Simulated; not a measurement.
**KLi4Ag2Sb (element-swapped structure): how the settings move a single-point run**

How sensitive is a single-point run of KLi4Ag2Sb (element-swapped structure) to its settings? A reference run comes first, then three runs with altered input.

Program: an electronic-structure code. Level of theory: reference: DFT PBE, plane waves, PAW, scalar-relativistic, no spin polarisation. These are calculated values, not measurements.

## Step 1: The system as given

It takes space group I-42m (No. 121, tetragonal). Conventional cell: a = 6.401 Å, b = 6.401 Å, c = 7.844 Å, α = 90.00°, β = 90.00°, γ = 90.00°. K (site symmetry -42m) has 8 Li at 2.99 to 3.23 Å as nearest neighbours. Ag (site symmetry -4) is surrounded by 4 Li at 2.42 Å. Around Li (site symmetry m) lie 1 Sb at 2.19 Å and 2 Ag at 2.42 Å. Sb (site symmetry -42m) is surrounded by 4 Li at 2.19 Å.

As a file:

```cif
data_structure
_symmetry_space_group_name_H-M 'I-42m'
_symmetry_Int_Tables_number 121
_cell_length_a 6.4010
_cell_length_b 6.4010
_cell_length_c 7.8437
_cell_angle_alpha 90.000
_cell_angle_beta 90.000
_cell_angle_gamma 90.000
_cell_volume 321.38
loop_
_atom_site_label
_atom_site_type_symbol
_atom_site_symmetry_multiplicity
_atom_site_Wyckoff_symbol
_atom_site_fract_x
_atom_site_fract_y
_atom_site_fract_z
_atom_site_occupancy
K1 K 2 a 0.00000 0.00000 0.00000 1
Ag1 Ag 4 d 0.00000 0.50000 0.25000 1
Li1 Li 8 i 0.80100 0.19900 0.65800 1
Sb1 Sb 2 b 0.00000 0.00000 0.50000 1
```

## Step 2: Reference

Input file input.yaml:

```yaml
crystal:
  lattice:
    - [-3.200513, 3.200513, 3.92186]
    - [3.200513, -3.200513, 3.92186]
    - [3.200513, 3.200513, -3.92186]
  atoms:
    - { symbol: K, position: [0.0, 0.0, 0.0] }
    - { symbol: Ag, position: [0.75, 0.25, 0.5] }
    - { symbol: Ag, position: [0.25, 0.75, 0.5] }
    - { symbol: Li, position: [0.857, 0.459, 0.0] }
    - { symbol: Li, position: [0.541, 0.541, 0.398] }
    - { symbol: Li, position: [0.459, 0.857, 0.0] }
    - { symbol: Li, position: [0.143, 0.143, 0.602] }
    - { symbol: Sb, position: [0.5, 0.5, 0.0] }
  symmetry: { tolerance: 0.0003 }
kpoints:
  mp_grid: { grid: [4, 4, 4], shift: [0, 0, 0] }
magnetization:
  spin_polarized: false
scf:
  occupations: { method: fermi_dirac }
hamiltonian:
  pseudopotentials: { kind: paw }
  xc: pbe
basis:
  ecutwfc: 420
output:
  forces: true
  stress: true
  eigenvalues: true
```

Started as:

```sh
$ dft run input.yaml --threads 1 --pin off --max-ram 2560MiB --backend cpu --events-out ev --progress --plain --runs-dir out
```

Output, cut to the lines that bear on the results:

```text
Warning: RAYON_NUM_THREADS=1 ignored (pool sized by the plan → 1); use --threads N
[...]
Pseudopotentials: kind: paw
Pseudopotential: K, paw, valence charge 9, recommended cutoff 420 eV (normal), K.paw
Pseudopotential: Ag, paw, valence charge 19, recommended cutoff 420 eV (normal), Ag.paw
Pseudopotential: Li, paw, valence charge 3, recommended cutoff 420 eV (normal), Li.paw
Pseudopotential: Sb, paw, valence charge 15, recommended cutoff 420 eV (normal), Sb.paw
Functional definition: PBE
[...]
Crystal: 8 atoms, lattice volume = 160.691 Å³
Basis set: ecut = 420 eV, 3093 PW (Γ), exchange–correlation on 90×90×90 points (8 copies of the dense FFT grid, shifted against one another)
Bands: 45, of which v1, the nominal top of the filled ones, is band 37 counted from 1 (36 counted from 0)
Symmetry: 8 space group operations
Space group: I-42m (ITA 121), of the structure as read, at distance tolerance 1.6e-3 Å
k-points: 13 of 64 (time reversal used)
[...]
SCF iter   1: F=—  HF=-24018.958031 eV  |F-HF|=—  |Δ(HF+E_count)|=         —  Δρ=3.02e-3  dr2=4.11e-2  ethr=1.77e-3  ⟨swp⟩=8.4  Hψ=2441  notcnv=0
[...]
SCF iter   8: F=-24018.951157 eV  HF=-24018.951157 eV  |F-HF|=1.14e-8  |Δ(HF+E_count)|=   2.54e-7  Δρ=4.01e-6  dr2=3.51e-8  ethr=1.35e-10  ⟨swp⟩=6.4  Hψ=2335  notcnv=0
[...]
SCF converged after 8 iterations
Free energy (F): -24018.951157 eV
[...]
E sigma→0 (E₀):  -24018.924782 eV
Entropy (-TS):   -0.052750 eV (-6.594 meV/atom)
Fermi energy:    7.607830 eV
[...]
--- Forces (eV/Å), atoms counted from 1 ---
  atom   1  K     -0.00000000     0.00000000    -0.00000000
  atom   2  Ag    -0.00000000     0.00000000     0.00000000
  atom   3  Ag    -0.00000000    -0.00000000     0.00000000
  atom   4  Li    -1.34433633     1.34433633     1.20106490
  atom   5  Li     1.34433633     1.34433633    -1.20106490
  atom   6  Li     1.34433633    -1.34433633     1.20106490
  atom   7  Li    -1.34433633    -1.34433633    -1.20106490
  atom   8  Sb    -0.00000000    -0.00000000    -0.00000000
[...]
--- Stress (GPa, compression-positive) ---
       14.038118      -0.000000       0.000000
       -0.000000      14.038118       0.000000
        0.000000       0.000000       8.676673
  P = ⅓ Tr σ = 12.2510 GPa (122.510 kbar)
--- Band table (eV; the first three rows and the last of 13) ---
[...]
```

It took 8.1 s on 1 thread of Arm Neoverse V1, shared host; peak memory 0.41 GiB.

## Step 3: Changed: preconditioner kerker

input.yaml: that of step 2 with these lines changed.

```diff
@@ -21,2 +21,3 @@
   occupations: { method: fermi_dirac }
+  mixing: { preconditioner: kerker }
 hamiltonian:
@@ -30 +31,5 @@
   eigenvalues: true
+  write_density: true
+  write_potential: true
+  elf: true
+  volumetric_format: npy
```

Started as:

```sh
$ dft run input.yaml --threads 1 --pin off --max-ram 2560MiB --backend cpu --events-out ev --progress --plain --runs-dir out
```

Output, cut to the lines that bear on the results:

```text
Warning: RAYON_NUM_THREADS=1 ignored (pool sized by the plan → 1); use --threads N
[...]
Pseudopotentials: kind: paw
Pseudopotential: K, paw, valence charge 9, recommended cutoff 420 eV (normal), K.paw
Pseudopotential: Ag, paw, valence charge 19, recommended cutoff 420 eV (normal), Ag.paw
Pseudopotential: Li, paw, valence charge 3, recommended cutoff 420 eV (normal), Li.paw
Pseudopotential: Sb, paw, valence charge 15, recommended cutoff 420 eV (normal), Sb.paw
Functional definition: PBE
[...]
Crystal: 8 atoms, lattice volume = 160.691 Å³
Basis set: ecut = 420 eV, 3093 PW (Γ), exchange–correlation on 90×90×90 points (8 copies of the dense FFT grid, shifted against one another)
Bands: 45, of which v1, the nominal top of the filled ones, is band 37 counted from 1 (36 counted from 0)
Symmetry: 8 space group operations
Space group: I-42m (ITA 121), of the structure as read, at distance tolerance 1.6e-3 Å
[...]
SCF converged after 8 iterations
Free energy (F): -24018.951157 eV
[...]
E sigma→0 (E₀):  -24018.924782 eV
Entropy (-TS):   -0.052750 eV (-6.594 meV/atom)
Fermi energy:    7.607830 eV
[...]
--- Forces (eV/Å), atoms counted from 1 ---
  atom   1  K     -0.00000000     0.00000000     0.00000000
  atom   2  Ag    -0.00000000     0.00000000    -0.00000000
  atom   3  Ag    -0.00000000    -0.00000000     0.00000000
  atom   4  Li    -1.34433625     1.34433625     1.20106480
  atom   5  Li     1.34433625     1.34433625    -1.20106480
  atom   6  Li     1.34433625    -1.34433625     1.20106480
  atom   7  Li    -1.34433625    -1.34433625    -1.20106480
  atom   8  Sb    -0.00000000     0.00000000    -0.00000000
[...]
--- Stress (GPa, compression-positive) ---
       14.038115      -0.000000       0.000000
        0.000000      14.038115       0.000000
        0.000000       0.000000       8.676670
  P = ⅓ Tr σ = 12.2510 GPa (122.510 kbar)
--- Band table (eV; the first three rows and the last of 13) ---
[...]
```

Run time: 11 s. Hardware: 1 thread of Arm Neoverse V1, shared host; peak memory 0.4 GiB.

Energy and cycle count are those of the reference, so the change (mixing) left the result and the number of cycles as they were.

## Step 4: Variant: mp_grid.grid [2, 2, 2], occupations.method gaussian, occupations.width 0.15

input.yaml: that of step 2 with these lines changed.

```diff
@@ -16,3 +16,3 @@
 kpoints:
-  mp_grid: { grid: [4, 4, 4], shift: [0, 0, 0] }
+  mp_grid: { grid: [2, 2, 2], shift: [0, 0, 0] }
 magnetization:
@@ -20,3 +20,3 @@
 scf:
-  occupations: { method: fermi_dirac }
+  occupations: { method: gaussian, width: 0.15 }
 hamiltonian:
@@ -30 +30,5 @@
   eigenvalues: true
+  write_density: true
+  write_potential: true
+  elf: true
+  volumetric_format: npy
```

Started as:

```sh
$ dft run input.yaml --threads 1 --pin off --max-ram 2560MiB --backend cpu --events-out ev --progress --plain --runs-dir out
```

Output, cut to the lines that bear on the results:

```text
Warning: RAYON_NUM_THREADS=1 ignored (pool sized by the plan → 1); use --threads N
[...]
Pseudopotentials: kind: paw
Pseudopotential: K, paw, valence charge 9, recommended cutoff 420 eV (normal), K.paw
Pseudopotential: Ag, paw, valence charge 19, recommended cutoff 420 eV (normal), Ag.paw
Pseudopotential: Li, paw, valence charge 3, recommended cutoff 420 eV (normal), Li.paw
Pseudopotential: Sb, paw, valence charge 15, recommended cutoff 420 eV (normal), Sb.paw
Functional definition: PBE
[...]
Crystal: 8 atoms, lattice volume = 160.691 Å³
Basis set: ecut = 420 eV, 3093 PW (Γ), exchange–correlation on 90×90×90 points (8 copies of the dense FFT grid, shifted against one another)
Bands: 45, of which v1, the nominal top of the filled ones, is band 37 counted from 1 (36 counted from 0)
Symmetry: 8 space group operations
Space group: I-42m (ITA 121), of the structure as read, at distance tolerance 1.6e-3 Å
[...]
SCF converged after 8 iterations
Free energy (F): -24019.016416 eV
[...]
E sigma→0 (E₀):  -24019.007977 eV
Entropy (-TS):   -0.016878 eV (-2.110 meV/atom)
Fermi energy:    7.731622 eV
[...]
--- Forces (eV/Å), atoms counted from 1 ---
  atom   1  K     -0.00000000     0.00000000     0.00000000
  atom   2  Ag     0.00000000     0.00000000    -0.00000000
  atom   3  Ag     0.00000000     0.00000000     0.00000000
  atom   4  Li    -1.38233327     1.38233327     1.29592991
  atom   5  Li     1.38233327     1.38233327    -1.29592991
  atom   6  Li     1.38233327    -1.38233327     1.29592991
  atom   7  Li    -1.38233327    -1.38233327    -1.29592991
  atom   8  Sb     0.00000000     0.00000000     0.00000000
[...]
--- Stress (GPa, compression-positive) ---
       13.703194       0.000000       0.000000
        0.000000      13.703194      -0.000000
        0.000000      -0.000000       9.212350
  P = ⅓ Tr σ = 12.2062 GPa (122.062 kbar)
--- Band table (eV) ---
[...]
```

Run time: 3 s. Hardware: 1 thread of Arm Neoverse V1, shared host; peak memory 0.41 GiB.

Changing the k-point mesh and smearing moves the energy by -10.4 meV/atom (σ→0 values), and the gap on the mesh goes from 0.06 to 0.36 eV and the largest force goes from 2.25 to 2.35 eV/Å. More than one kind of setting changed, and this run alone doesn't tell their shares apart. A gap read on a mesh depends on which points the mesh holds, and a coarse mesh shifts the density too. These settings are too coarse to quote as the system's properties.

## Step 5: Variant: dr2_threshold 1.0e-11, xc revpbe

input.yaml: that of step 2 with these lines changed.

```diff
@@ -21,5 +21,6 @@
   occupations: { method: fermi_dirac }
+  convergence: { dr2_threshold: 1.0e-11 }
 hamiltonian:
   pseudopotentials: { kind: paw }
-  xc: pbe
+  xc: revpbe
 basis:
```

Started as:

```sh
$ dft run input.yaml --threads 1 --pin off --max-ram 2560MiB --backend cpu --events-out ev --progress --plain --runs-dir out
```

Output, cut to the lines that bear on the results:

```text
Warning: RAYON_NUM_THREADS=1 ignored (pool sized by the plan → 1); use --threads N
[...]
Pseudopotentials: kind: paw
Pseudopotential: K, paw, valence charge 9, recommended cutoff 420 eV (normal), K.paw
Pseudopotential: Ag, paw, valence charge 19, recommended cutoff 420 eV (normal), Ag.paw
Pseudopotential: Li, paw, valence charge 3, recommended cutoff 420 eV (normal), Li.paw
Pseudopotential: Sb, paw, valence charge 15, recommended cutoff 420 eV (normal), Sb.paw
Functional definition: revPBE
[...]
Crystal: 8 atoms, lattice volume = 160.691 Å³
Basis set: ecut = 420 eV, 3093 PW (Γ), exchange–correlation on 90×90×90 points (8 copies of the dense FFT grid, shifted against one another)
Bands: 45, of which v1, the nominal top of the filled ones, is band 37 counted from 1 (36 counted from 0)
Symmetry: 8 space group operations
Space group: I-42m (ITA 121), of the structure as read, at distance tolerance 1.6e-3 Å
[...]
SCF converged after 12 iterations
Free energy (F): -24041.612057 eV
[...]
E sigma→0 (E₀):  -24041.586921 eV
Entropy (-TS):   -0.050271 eV (-6.284 meV/atom)
Fermi energy:    7.746014 eV
[...]
--- Forces (eV/Å), atoms counted from 1 ---
  atom   1  K     -0.00000000    -0.00000000    -0.00000000
  atom   2  Ag    -0.00000000     0.00000000    -0.00000000
  atom   3  Ag    -0.00000000    -0.00000000     0.00000000
  atom   4  Li    -1.37034910     1.37034910     1.21201987
  atom   5  Li     1.37034910     1.37034910    -1.21201987
  atom   6  Li     1.37034910    -1.37034910     1.21201987
  atom   7  Li    -1.37034910    -1.37034910    -1.21201987
  atom   8  Sb    -0.00000000     0.00000000     0.00000000
[...]
--- Stress (GPa, compression-positive) ---
       15.533945       0.000000       0.000000
        0.000000      15.533945       0.000000
        0.000000       0.000000       9.871341
  P = ⅓ Tr σ = 13.6464 GPa (136.464 kbar)
--- Band table (eV; the first three rows and the last of 13) ---
[...]
```

It took 11 s on 1 thread of Arm Neoverse V1, shared host; peak memory 0.4 GiB.

Total energies don't compare across a change of functional; the pressure goes from 12.3 to 13.6 GPa and the largest force goes from 2.25 to 2.29 eV/Å. At this fixed cell a higher pressure means that this functional prefers a larger volume than the reference.

## Step 6: Comparison

```csv
run,ending,energy change,pressure (GPa),gap (eV),force (eV/Å),cycles,time
reference,converged,0,12.3,0.06,2.25,8,8.1 s
1: preconditioner kerker,converged,0.0 meV/atom,12.3,0.06,2.25,8,11 s
"2: mp_grid.grid [2, 2, 2], occupations.method gaussian, occupations.width 0.15",converged,-10.4 meV/atom (σ→0),12.2,0.36,2.35,8,3 s
"3: dr2_threshold 1.0e-11, xc revpbe",converged,not comparable,13.6,0.08,2.29,12,11 s
```

Times don't compare one to one where runs were asked for different outputs or read a saved state (see the inputs); cycles may leave out searches for a lower state.

Residual by cycle in the longest SCF loop of each run; runs are numbered as in the table. The quantity is the density residual dr2, in eV.

```csv
cycle,reference,run 1,run 2,run 3
1,0.0411,0.0411,0.0142,0.0572
2,0.0161,0.0161,0.00391,0.0235
3,0.00355,0.00355,3.6e-4,0.00486
4,4.1e-4,4.1e-4,7.4e-5,8.4e-4
5,3.4e-5,3.4e-5,1.9e-5,1.6e-4
6,9.2e-6,9.2e-6,4.0e-6,1.4e-5
7,5.1e-7,5.1e-7,4.9e-7,1.0e-6
8,3.5e-8,3.5e-8,9.3e-9,4.4e-8
9,-,-,-,3.5e-9
10,-,-,-,3.7e-10
11,-,-,-,5.0e-11
12,-,-,-,7.4e-12
```

The structure is not at rest: the sound run finds 12 GPa, so these are no properties of the relaxed crystal. 

The reference has limits of its own: its mesh is coarse for a cell with so small a gap or none; the structure is made up and not relaxed.
